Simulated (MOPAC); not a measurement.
# C4H10Te (SMILES CC(C)(C)[TeH]): PM7-HH

Aim: the energy change on altering one bond length of C4H10Te at PM7-HH, from 2 runs. 

Program for the calculation: MOPAC 23.2.5.

6 further runs of the same task are left out: 6 set aside as unsound or not needed.

**1. The molecule**

C4H10Te has 15 atoms, charge 0, and is taken as a singlet. SMILES: `CC(C)(C)[TeH]`. The shape comes from a force field and isn't a relaxed structure. This is one conformer, not always the lowest.

Bond lengths: C1–C2 1.489 Å, C2–C3 1.506 Å, C2–C4 1.536 Å, C2–Te5 2.160 Å, C1–H6 1.145 Å, C1–H7 1.146 Å, C1–H8 1.053 Å, C3–H9 1.163 Å, C3–H10 1.133 Å, C3–H11 1.118 Å, C4–H12 1.135 Å, C4–H13 1.001 Å, C4–H14 1.159 Å, Te5–H15 1.724 Å. Some angles: C1–C2–C3 108.0°, C1–C2–C4 113.0°, C1–C2–Te5 110.9°, C3–C2–C4 108.7°, C3–C2–Te5 109.2°, C4–C2–Te5 107.0°, C2–C1–H6 111.7°, C2–C1–H7 109.2°, C2–C1–H8 113.9°, C2–C3–H9 112.6°.

**2. The charge distribution at PM7-HH**

Input file mol.sdf:

```

     RDKit          3D

 15 14  0  0  0  0  0  0  0  0999 V2000
   -1.2720    0.1601    0.5458 C   0  0  0  0  0  0  0  0  0  0  0  0
    0.1221    0.1530    0.0233 C   0  0  0  0  0  0  0  0  0  0  0  0
    1.0309   -0.3204    1.1265 C   0  0  0  0  0  0  0  0  0  0  0  0
    0.3031   -0.7677   -1.1923 C   0  0  0  0  0  0  0  0  0  0  0  0
    0.7241    2.1347   -0.5909 Te  0  0  0  0  0  2  0  0  0  0  0  0
   -1.4022    0.9151    1.3962 H   0  0  0  0  0  0  0  0  0  0  0  0
   -1.9748    0.5660   -0.2629 H   0  0  0  0  0  0  0  0  0  0  0  0
   -1.6177   -0.7867    0.8510 H   0  0  0  0  0  0  0  0  0  0  0  0
    1.0101    0.3803    2.0551 H   0  0  0  0  0  0  0  0  0  0  0  0
    2.1168   -0.3389    0.8040 H   0  0  0  0  0  0  0  0  0  0  0  0
    0.7760   -1.3446    1.4957 H   0  0  0  0  0  0  0  0  0  0  0  0
   -0.0456   -1.8058   -0.8948 H   0  0  0  0  0  0  0  0  0  0  0  0
    1.2218   -0.7704   -1.5899 H   0  0  0  0  0  0  0  0  0  0  0  0
   -0.4639   -0.4167   -1.9876 H   0  0  0  0  0  0  0  0  0  0  0  0
   -0.5505    2.1913   -1.7498 H   0  0  0  0  0  0  0  0  0  0  0  0
  2  1  1  0
  3  2  1  0
  4  2  1  0
  5  2  1  0
  6  1  1  0
  7  1  1  0
  8  1  1  0
  9  3  1  0
 10  3  1  0
 11  3  1  0
 12  4  1  0
 13  4  1  0
 14  4  1  0
 15  5  1  0
M  END
$$$$
```

Input file input.mop:

```
PM7-HH PI 1SCF DENSITY AUX(PRECISION=6) T=10M THREADS=1


C  -1.27200 1  0.16010 1  0.54580 1
C   0.12210 1  0.15300 1  0.02330 1
C   1.03090 1 -0.32040 1  1.12650 1
C   0.30310 1 -0.76770 1 -1.19230 1
Te  0.72410 1  2.13470 1 -0.59090 1
H  -1.40220 1  0.91510 1  1.39620 1
H  -1.97480 1  0.56600 1 -0.26290 1
H  -1.61770 1 -0.78670 1  0.85100 1
H   1.01010 1  0.38030 1  2.05510 1
H   2.11680 1 -0.33890 1  0.80400 1
H   0.77600 1 -1.34460 1  1.49570 1
H  -0.04560 1 -1.80580 1 -0.89480 1
H   1.22180 1 -0.77040 1 -1.58990 1
H  -0.46390 1 -0.41670 1 -1.98760 1
H  -0.55050 1  2.19130 1 -1.74980 1
```

Command:

```sh
$ obabel mol.sdf -omop -xk "PM7-HH PI 1SCF DENSITY AUX(PRECISION=6) T=10M THREADS=1" -O input.mop
$ mopac input.mop
```

input.out, cut to the lines that bear on the results:

```text
MOPAC v23.2.5
PM7-HH CALCULATION RESULTS
[...]
           Empirical Formula: C4 H10 Te  =    15 atoms
      MOLECULAR POINT GROUP   :   C1
[...]
     SCF FIELD WAS ACHIEVED
[...]
          FINAL HEAT OF FORMATION =         23.99941 KCAL/MOL =     100.41351 KJ/MOL
          COSMO AREA              =        145.52 SQUARE ANGSTROMS
          COSMO VOLUME            =        148.30 CUBIC ANGSTROMS
          IONIZATION POTENTIAL    =          7.396258 EV
          HOMO LUMO ENERGIES (EV) =         -7.396  2.308
          NO. OF FILLED LEVELS    =         16
          MOLECULAR WEIGHT        =        185.7230         POINT GROUP:  C1
[...]
                             CARTESIAN COORDINATES
   1    C       -1.272000000     0.160100000     0.545800000
   2    C        0.122100000     0.153000000     0.023300000
   3    C        1.030900000    -0.320400000     1.126500000
   4    C        0.303100000    -0.767700000    -1.192300000
   5   Te        0.724100000     2.134700000    -0.590900000
   6    H       -1.402200000     0.915100000     1.396200000
   7    H       -1.974800000     0.566000000    -0.262900000
   8    H       -1.617700000    -0.786700000     0.851000000
   9    H        1.010100000     0.380300000     2.055100000
  10    H        2.116800000    -0.338900000     0.804000000
  11    H        0.776000000    -1.344600000     1.495700000
  12    H       -0.045600000    -1.805800000    -0.894800000
  13    H        1.221800000    -0.770400000    -1.589900000
[...]
              NET ATOMIC CHARGES AND DIPOLE CONTRIBUTIONS
  ATOM NO.   TYPE          CHARGE      No. of ELECS.   s-Pop       p-Pop
    1          C          -0.469910        4.4699     1.05913     3.41078
    2          C           0.046597        3.9534     1.08318     2.87022
    3          C          -0.463033        4.4630     1.06852     3.39451
    4          C          -0.457747        4.4577     1.06188     3.39587
    5         Te          -0.151937        6.1519     1.87301     4.27893
    6          H           0.164612        0.8354     0.83539
    7          H           0.142292        0.8577     0.85771
    8          H           0.149668        0.8503     0.85033
    9          H           0.157835        0.8422     0.84217
   10          H           0.156534        0.8435     0.84347
   11          H           0.147334        0.8527     0.85267
   12          H           0.154973        0.8450     0.84503
[...]
 DIPOLE           X         Y         Z       TOTAL
 POINT-CHG.    -1.147    -0.622    -0.191     1.319
 HYBRID        -1.181    -0.869    -0.520     1.556
 SUM           -2.328    -1.492    -0.711     2.855
[...]
 * JOB ENDED NORMALLY *
[...]
```

It took 0.04 s on 1 thread of Arm Neoverse N1, shared host.

Atomic charges (e):

| atom | program's own |
| --- | --- |
| C1 | -0.470 |
| C2 | +0.047 |
| C3 | -0.463 |
| C4 | -0.458 |
| Te5 | -0.152 |
| H6 | +0.165 |
| H7 | +0.142 |
| H8 | +0.150 |
| H9 | +0.158 |
| H10 | +0.157 |
| H11 | +0.147 |
| H12 | +0.155 |
| H13 | +0.147 |
| H14 | +0.142 |
| H15 | +0.134 |

**3. The distorted shape at the same level**

Input file mol.sdf:

```

     RDKit          3D

 15 14  0  0  0  0  0  0  0  0999 V2000
   -1.1850    0.4192    0.4716 C   0  0  0  0  0  0  0  0  0  0  0  0
    0.2091    0.4121   -0.0509 C   0  0  0  0  0  0  0  0  0  0  0  0
    1.1179   -0.0613    1.0523 C   0  0  0  0  0  0  0  0  0  0  0  0
    0.3901   -0.5086   -1.2665 C   0  0  0  0  0  0  0  0  0  0  0  0
    0.8111    2.3938   -0.6651 Te  0  0  0  0  0  2  0  0  0  0  0  0
   -1.3152    1.1742    1.3220 H   0  0  0  0  0  0  0  0  0  0  0  0
   -1.8878    0.8251   -0.3371 H   0  0  0  0  0  0  0  0  0  0  0  0
   -1.5307   -0.5276    0.7768 H   0  0  0  0  0  0  0  0  0  0  0  0
    1.0971    0.6394    1.9809 H   0  0  0  0  0  0  0  0  0  0  0  0
    2.2038   -0.0798    0.7298 H   0  0  0  0  0  0  0  0  0  0  0  0
    0.8630   -1.0855    1.4215 H   0  0  0  0  0  0  0  0  0  0  0  0
   -0.0456   -1.8058   -0.8948 H   0  0  0  0  0  0  0  0  0  0  0  0
    1.3088   -0.5113   -1.6641 H   0  0  0  0  0  0  0  0  0  0  0  0
   -0.3769   -0.1576   -2.0618 H   0  0  0  0  0  0  0  0  0  0  0  0
   -0.4635    2.4504   -1.8240 H   0  0  0  0  0  0  0  0  0  0  0  0
  2  1  1  0
  3  2  1  0
  4  2  1  0
  5  2  1  0
  6  1  1  0
  7  1  1  0
  8  1  1  0
  9  3  1  0
 10  3  1  0
 11  3  1  0
 12  4  1  0
 13  4  1  0
 14  4  1  0
 15  5  1  0
M  END
$$$$
```

Input file input.mop:

```
DENSITY PI 1SCF PM7-HH AUX(PRECISION=6) T=10M THREADS=1


C  -1.18500 1  0.41920 1  0.47160 1
C   0.20910 1  0.41210 1 -0.05090 1
C   1.11790 1 -0.06130 1  1.05230 1
C   0.39010 1 -0.50860 1 -1.26650 1
Te  0.81110 1  2.39380 1 -0.66510 1
H  -1.31520 1  1.17420 1  1.32200 1
H  -1.88780 1  0.82510 1 -0.33710 1
H  -1.53070 1 -0.52760 1  0.77680 1
H   1.09710 1  0.63940 1  1.98090 1
H   2.20380 1 -0.07980 1  0.72980 1
H   0.86300 1 -1.08550 1  1.42150 1
H  -0.04560 1 -1.80580 1 -0.89480 1
H   1.30880 1 -0.51130 1 -1.66410 1
H  -0.37690 1 -0.15760 1 -2.06180 1
H  -0.46350 1  2.45040 1 -1.82400 1
```

Command:

```sh
$ obabel mol.sdf -omop -xk "DENSITY PI 1SCF PM7-HH AUX(PRECISION=6) T=10M THREADS=1" -O input.mop
$ mopac input.mop
```

input.out, cut to the lines that bear on the results:

```text
MOPAC v23.2.5
PM7-HH CALCULATION RESULTS
[...]
           Empirical Formula: C4 H10 Te  =    15 atoms
      MOLECULAR POINT GROUP   :   C1
[...]
     SCF FIELD WAS ACHIEVED
[...]
          FINAL HEAT OF FORMATION =         43.87541 KCAL/MOL =     183.57473 KJ/MOL
          COSMO AREA              =        146.56 SQUARE ANGSTROMS
          COSMO VOLUME            =        149.82 CUBIC ANGSTROMS
          IONIZATION POTENTIAL    =          7.368483 EV
          HOMO LUMO ENERGIES (EV) =         -7.368  2.309
          NO. OF FILLED LEVELS    =         16
          MOLECULAR WEIGHT        =        185.7230         POINT GROUP:  C1
[...]
              NET ATOMIC CHARGES AND DIPOLE CONTRIBUTIONS
  ATOM NO.   TYPE          CHARGE      No. of ELECS.   s-Pop       p-Pop
    1          C          -0.468555        4.4686     1.05906     3.40950
    2          C           0.040974        3.9590     1.08375     2.87528
    3          C          -0.461379        4.4614     1.06851     3.39287
    4          C          -0.446943        4.4469     1.09373     3.35321
    5         Te          -0.153334        6.1533     1.87293     4.28041
    6          H           0.163562        0.8364     0.83644
    7          H           0.142002        0.8580     0.85800
    8          H           0.147957        0.8520     0.85204
    9          H           0.156766        0.8432     0.84323
   10          H           0.156055        0.8439     0.84394
   11          H           0.145420        0.8546     0.85458
   12          H           0.171111        0.8289     0.82889
[...]
 DIPOLE           X         Y         Z       TOTAL
 POINT-CHG.    -1.230    -0.974    -0.142     1.575
 HYBRID        -1.155    -0.758    -0.521     1.476
 SUM           -2.384    -1.733    -0.663     3.021
[...]
 * JOB ENDED NORMALLY *
[...]
```

Run time: 0.04 s. Hardware: 1 thread of Arm Neoverse N1, shared host.

Atomic charges (e):

| atom | program's own |
| --- | --- |
| C1 | -0.469 |
| C2 | +0.041 |
| C3 | -0.461 |
| C4 | -0.447 |
| Te5 | -0.153 |
| H6 | +0.164 |
| H7 | +0.142 |
| H8 | +0.148 |
| H9 | +0.157 |
| H10 | +0.156 |
| H11 | +0.145 |
| H12 | +0.171 |
| H13 | +0.140 |
| H14 | +0.133 |
| H15 | +0.134 |

**4. What came out**

At PM7-HH:

| quantity | value |
| --- | --- |
| first shape: dipole moment | 2.85 D |
| first shape: HOMO energy | -7.40 eV |
| first shape: LUMO energy | 2.31 eV |
| first shape: HOMO–LUMO gap | 9.70 eV |
| first shape: heat of formation | 24.0 kcal/mol |
| distorted shape: dipole moment | 3.02 D |
| distorted shape: HOMO energy | -7.37 eV |
| distorted shape: LUMO energy | 2.31 eV |
| distorted shape: HOMO–LUMO gap | 9.68 eV |
| distorted shape: heat of formation | 43.9 kcal/mol |
| energy change with the C4–H12 bond stretched from 1.135 to 1.418 Å | 0.862 eV |

With the C4–H12 bond stretched from 1.135 to 1.418 Å the energy rises by 0.86 eV (19.9 kcal/mol). The first shape isn't relaxed at this level, so the change isn't measured from a minimum.
